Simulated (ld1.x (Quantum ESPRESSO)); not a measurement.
**A PAW potential for iridium, from input to tests**

Task: generate the file, and judge it by its errors in other configurations, its logarithmic derivatives, its ghosts and its cutoff.

The numbers are computed with ld1.x (Quantum ESPRESSO) 7.5 (PBEsol, scalar-relativistic, spin-unpolarised reference atom).

## Step 1: The design

Typed settings, in words:

| Quantity | Value |
| --- | --- |
| element | iridium (Ir, Z = 77) |
| type | PAW |
| frozen core | [Kr] 4d10 4f14 |
| valence charge | 17 |
| reference configuration | 5s2 5p6 5d7 6s1 6p0 (charge +1) |
| partial waves | 5s (bound): rcut 1.30, rcutus 1.50 bohr; 6s (bound): rcut 1.30, rcutus 1.50 bohr; 5p (bound): rcut 1.60, rcutus 1.90 bohr; 6p (bound, empty): rcut 1.60, rcutus 1.90 bohr; 5d (bound): rcut 1.75, rcutus 2.10 bohr; 5d channel at -0.65 Ry: rcut 1.75, rcutus 2.10 bohr |
| local potential | all-electron potential smoothed inside 1.40 bohr (lloc = -2) |
| core correction | Bessel-smoothed model core inside 1.35 bohr |
| augmentation charge | GAUSS, radius 1.25 bohr |

## Step 2: Generation

Ir.in reads:

```
 &input
   title='Ir', zed=77., rel=1, dft='PBESOL', iswitch=3,
   config='[Xe] 4f14 5d7 6s1 6p0',
   nld=3, rlderiv=2.30, eminld=-10.0, emaxld=5.0, deld=0.04
 /
 &inputp
   pseudotype=3, lpaw=.true., tm=.true., lloc=-2, rcloc=1.40,
   nlcc=.true., new_core_ps=.true., rcore=1.35,
   which_augfun='GAUSS', rmatch_augfun=1.25,
   file_pseudopw='Ir.UPF', file_wfcaegen='ae.wfc', file_wfcncgen='nc.wfc', file_beta='beta', file_chi='chi', file_wfcusgen='us.wfc'
 /
6
5S  1  0   2.00   0.00  1.30  1.50  0.0
6S  2  0   1.00   0.00  1.30  1.50  0.0
5P  2  1   6.00   0.00  1.60  1.90  0.0
6P  3  1   0.00   0.00  1.60  1.90  0.0
5D  3  2   7.00   0.00  1.75  2.10  0.0
5D  3  2   0.00  -0.65  1.75  2.10  0.0
 &test
   configts(1)='5s2 5p6 5d7 6s1 6p0'
 /
```

Started as:

```bash
ld1.x < Ir.in > Ir.out
```

The output, Ir.out (without the banner and most projector matrices):

```text
     Program LD1 v.7.5
     --------------------------- All-electron run ----------------------------

     Ir
     scalar relativistic calculation

     atomic number is 77.00
     dft =PBESOL   lsd =0 sic =0 latt =0  beta=0.20 tr2=1.0E-14
     Exchange-correlation= PBESOL
                           (   1   4  10   8   0   0   0)
     mesh =1277 r(mesh) = 100.10249 a.u. xmin = -7.00 dx = 0.01250
     1 Ry =  13.60569312 eV, c = 137.03599908

     n l     nl                  e(Ry)          e(Ha)          e(eV)
     1 0     1S 1( 2.00)     -5594.6992     -2797.3496    -76119.7602
     2 0     2S 1( 2.00)      -979.2204      -489.6102    -13322.9723
     2 1     2P 1( 6.00)      -850.7808      -425.3904    -11575.4630
     3 0     3S 1( 2.00)      -229.4855      -114.7428     -3122.3100
     3 1     3P 1( 6.00)      -191.9381       -95.9690     -2611.4506
     4 0     4S 1( 2.00)       -49.4126       -24.7063      -672.2925
     4 1     4P 1( 6.00)       -37.0990       -18.5495      -504.7576
     3 2     3D 1(10.00)      -150.6192       -75.3096     -2049.2780
     5 0     5S 1( 2.00)        -7.8179        -3.9089      -106.3679
     5 1     5P 1( 6.00)        -4.6363        -2.3181       -63.0797
     4 2     4D 1(10.00)       -21.9861       -10.9931      -299.1364
     4 3     4F 1(14.00)        -5.1854        -2.5927       -70.5510
     5 2     5D 1( 7.00)        -1.1293        -0.5647       -15.3651
     6 0     6S 1( 1.00)        -1.0006        -0.5003       -13.6141
     6 1     6P 1( 0.00)        -0.5264        -0.2632        -7.1621

     final scf error:  2.0E-15 reached in  29 iterations

     Etot =  -35644.280376 Ry,  -17822.140188 Ha, -484965.140389 eV

     Ekin =   39635.459221 Ry,   19817.729611 Ha,  539267.894955 eV
     Encl =  -88423.109544 Ry,  -44211.554772 Ha,-1203057.693441 eV
     Eh   =   13824.937754 Ry,    6912.468877 Ha,  188097.860528 eV
     Exc  =    -681.567807 Ry,    -340.783904 Ha,   -9273.202431 eV

     normalization and overlap integrals

     s(1S/1S) =  1.000000  <r> =   0.0174  <r2> =    0.0004  r(max) =   0.0108
     s(2S/2S) =  1.000000  <r> =   0.0736  <r2> =    0.0064  r(max) =   0.0620
     s(2P/2P) =  1.000000  <r> =   0.0662  <r2> =    0.0054  r(max) =   0.0514
     s(3S/3S) =  1.000000  <r> =   0.1905  <r2> =    0.0415  r(max) =   0.1749
     s(3P/3P) =  1.000000  <r> =   0.1914  <r2> =    0.0425  r(max) =   0.1749
     s(4S/4S) =  1.000000  <r> =   0.4234  <r2> =    0.2023  r(max) =   0.3990
     s(4P/4P) =  1.000000  <r> =   0.4507  <r2> =    0.2309  r(max) =   0.4195
     s(3D/3D) =  1.000000  <r> =   0.1733  <r2> =    0.0352  r(max) =   0.1414
     s(5S/5S) =  1.000000  <r> =   0.9777  <r2> =    1.0730  r(max) =   0.8880
     s(5P/5P) =  1.000000  <r> =   1.1337  <r2> =    1.4551  r(max) =   1.0062
     s(4D/4D) =  1.000000  <r> =   0.4785  <r2> =    0.2649  r(max) =   0.4247
     s(4F/4F) =  1.000000  <r> =   0.5353  <r2> =    0.3512  r(max) =   0.3940
     s(5D/5D) =  1.000000  <r> =   1.6696  <r2> =    3.3046  r(max) =   1.2920
     s(6S/6S) =  1.000000  <r> =   2.6894  <r2> =    8.1741  r(max) =   2.3249
     s(6P/6P) =  1.000000  <r> =   3.6195  <r2> =   14.9302  r(max) =   3.0228

     ------------------------ End of All-electron run ------------------------

     --------------------- Generating PAW atomic setup --------------------

      Generating local potential from pseudized AE potential:
      Matching radius rcloc =   1.4000
      Enforcing V''(0)=0 (lloc=-2)

      Local pseudo, rcloc= 1.393 Estimated cut-off energy=    16.50 Ry

      Computing core charge for nlcc:

       r > 1.36 : true rho core
      Core charge pseudized with two Bessel functions
      Integrated core pseudo-charge :   4.02
      Wfc-us  5S rcutus= 1.501  Estimated cut-off energy=    24.37 Ry
      Wfc-us  6S rcutus= 1.501  Estimated cut-off energy=    48.47 Ry
      Wfc-us  5P rcutus= 1.880  Estimated cut-off energy=    24.53 Ry
      Wfc-us  6P rcutus= 1.880  Estimated cut-off energy=    45.69 Ry
      Wfc-us  5D rcutus= 2.078  Estimated cut-off energy=    27.07 Ry
      Wfc-us  5D rcutus= 2.078  Estimated cut-off energy=    29.90 Ry

     Required augmentation: GAUSS   radius:    1.250000
     Message from routine us2paw:
     GAUSS augmentation functions are ususally harder than BESSEL; use BESSEL instead unless you have discontinuity in local potential

     Estimated PAW energy = -862.273706 Ryd

     The PAW screened D coefficients
     8.84878     3.82942     0.00000     0.00000     0.00000     0.00000
     3.82942     1.49499     0.00000     0.00000     0.00000     0.00000
     0.00000     0.00000    -0.66777     1.27576     0.00000     0.00000
     0.00000     0.00000     1.27576     0.49512     0.00000     0.00000
     0.00000     0.00000     0.00000     0.00000    -0.26154    -0.14186
     0.00000     0.00000     0.00000     0.00000    -0.14186    -0.07376

     The PAW descreened D coefficients (US)
    -0.92549    -0.82132     0.00000     0.00000     0.00000     0.00000
    -0.82132    -0.72831     0.00000     0.00000     0.00000     0.00000
     0.00000     0.00000     2.75578    -1.68297     0.00000     0.00000
     0.00000     0.00000    -1.68297    -2.62713     0.00000     0.00000
     0.00000     0.00000     0.00000     0.00000     2.63259     1.70137
     0.00000     0.00000     0.00000     0.00000     1.70137     1.09786

     ------------------- End of pseudopotential generation -------------------

     [... the all-electron block is printed once more ...]


     Computing logarithmic derivative in   2.31050
     Computing logarithmic derivative in   2.31050
     Computing the partial wave expansion
     R is outside the sphere for l=    0 j= 0.00
     R is outside the sphere for l=    0 j= 0.00
     R is outside the sphere for l=    1 j= 0.00
     R is outside the sphere for l=    1 j= 0.00
     R is outside the sphere for l=    2 j= 0.00
     R is outside the sphere for l=    2 j= 0.00

     ---------------------- Testing the pseudopotential ----------------------

     Ir
     scalar relativistic calculation

     atomic number is 77.00   valence charge is 17.00
     dft = SLA  PW   PSX  PSC   lsd =0 sic =0 latt =0  beta=0.20 tr2=1.0E-14
     mesh =1277 r(mesh) = 100.10249 xmin = -7.00 dx = 0.01250

     n l     nl             e AE (Ry)        e PS (Ry)    De AE-PS (Ry)
     1 0     5S   1( 2.00)       -7.81789       -7.81784       -0.00005
     2 1     5P   1( 6.00)       -4.63627       -4.63623       -0.00004
     3 2     5D   1( 7.00)       -1.12932       -1.12930       -0.00002
     2 0     6S   1( 1.00)       -1.00062       -1.00061       -0.00001
     3 1     6P   1( 0.00)       -0.52641       -0.52640       -0.00001

     eps = 9.4E-15  iter = 20

     Etot =  -35644.280376 Ry,  -17822.140188 Ha, -484965.140389 eV
     Etotps =  -862.273695 Ry,    -431.136848 Ha,  -11731.831284 eV

     Ekin =     367.891871 Ry,     183.945935 Ha,    5005.423894 eV
     Encl =    -712.156117 Ry,    -356.078058 Ha,   -9689.377582 eV
     Ehrt =     163.558519 Ry,      81.779260 Ha,    2225.327024 eV
     Ecxc =    -681.567968 Ry,    -340.783984 Ha,   -9273.204621 eV
     (Ecc =      -5.872080 Ry,      -2.936040 Ha,     -79.893725 eV)

     ---------------------- End of pseudopotential test ----------------------
```

Wall time 7.6 s (1 thread of Neoverse-V1, shared host). (Generation and the later configuration tests together.)

All-electron and pseudo partial waves u(r) = r·R(r), from the program's wave files:

| r (bohr) | 5s AE | 5s PS | 6p AE | 6p PS |
| --- | --- | --- | --- | --- |
| 0.105 | 0.2747 | 0.3644 | 0.0769 | 0.0304 |
| 0.210 | 0.0372 | 0.7045 | 0.0134 | 0.1159 |
| 0.315 | -0.6453 | 0.9982 | -0.1471 | 0.2399 |
| 0.420 | -0.4451 | 1.2285 | -0.1245 | 0.3789 |
| 0.525 | 0.1568 | 1.3846 | 0.0008 | 0.5072 |
| 0.630 | 0.7072 | 1.4629 | 0.1307 | 0.6015 |
| 0.735 | 1.0523 | 1.4672 | 0.2200 | 0.6462 |
| 0.840 | 1.1971 | 1.4073 | 0.2592 | 0.6346 |
| 0.945 | 1.1972 | 1.2980 | 0.2547 | 0.5706 |
| 1.050 | 1.1096 | 1.1561 | 0.2175 | 0.4659 |
| 1.155 | 0.9790 | 0.9990 | 0.1589 | 0.3372 |
| 1.260 | 0.8349 | 0.8419 | 0.0879 | 0.2017 |
| 1.365 | 0.6947 | 0.6962 | 0.0113 | 0.0735 |
| 1.470 | 0.5677 | 0.5677 | -0.0659 | -0.0387 |
| 1.575 | 0.4576 | 0.4576 | -0.1406 | -0.1322 |
| 1.680 | 0.3648 | 0.3648 | -0.2107 | -0.2095 |
| 1.785 | 0.2885 | 0.2885 | -0.2751 | -0.2751 |
| 1.890 | 0.2266 | 0.2266 | -0.3330 | -0.3330 |
| 1.995 | 0.1770 | 0.1770 | -0.3843 | -0.3843 |
| 2.100 | 0.1376 | 0.1376 | -0.4291 | -0.4291 |
| 2.205 | 0.1066 | 0.1066 | -0.4675 | -0.4675 |
| 2.310 | 0.0824 | 0.0824 | -0.4999 | -0.4999 |
| 2.415 | 0.0634 | 0.0634 | -0.5266 | -0.5266 |
| 2.520 | 0.0487 | 0.0487 | -0.5479 | -0.5479 |
| 2.625 | 0.0374 | 0.0374 | -0.5644 | -0.5644 |
| 2.730 | 0.0286 | 0.0286 | -0.5765 | -0.5765 |

(Part 1 of 2 ends here.)
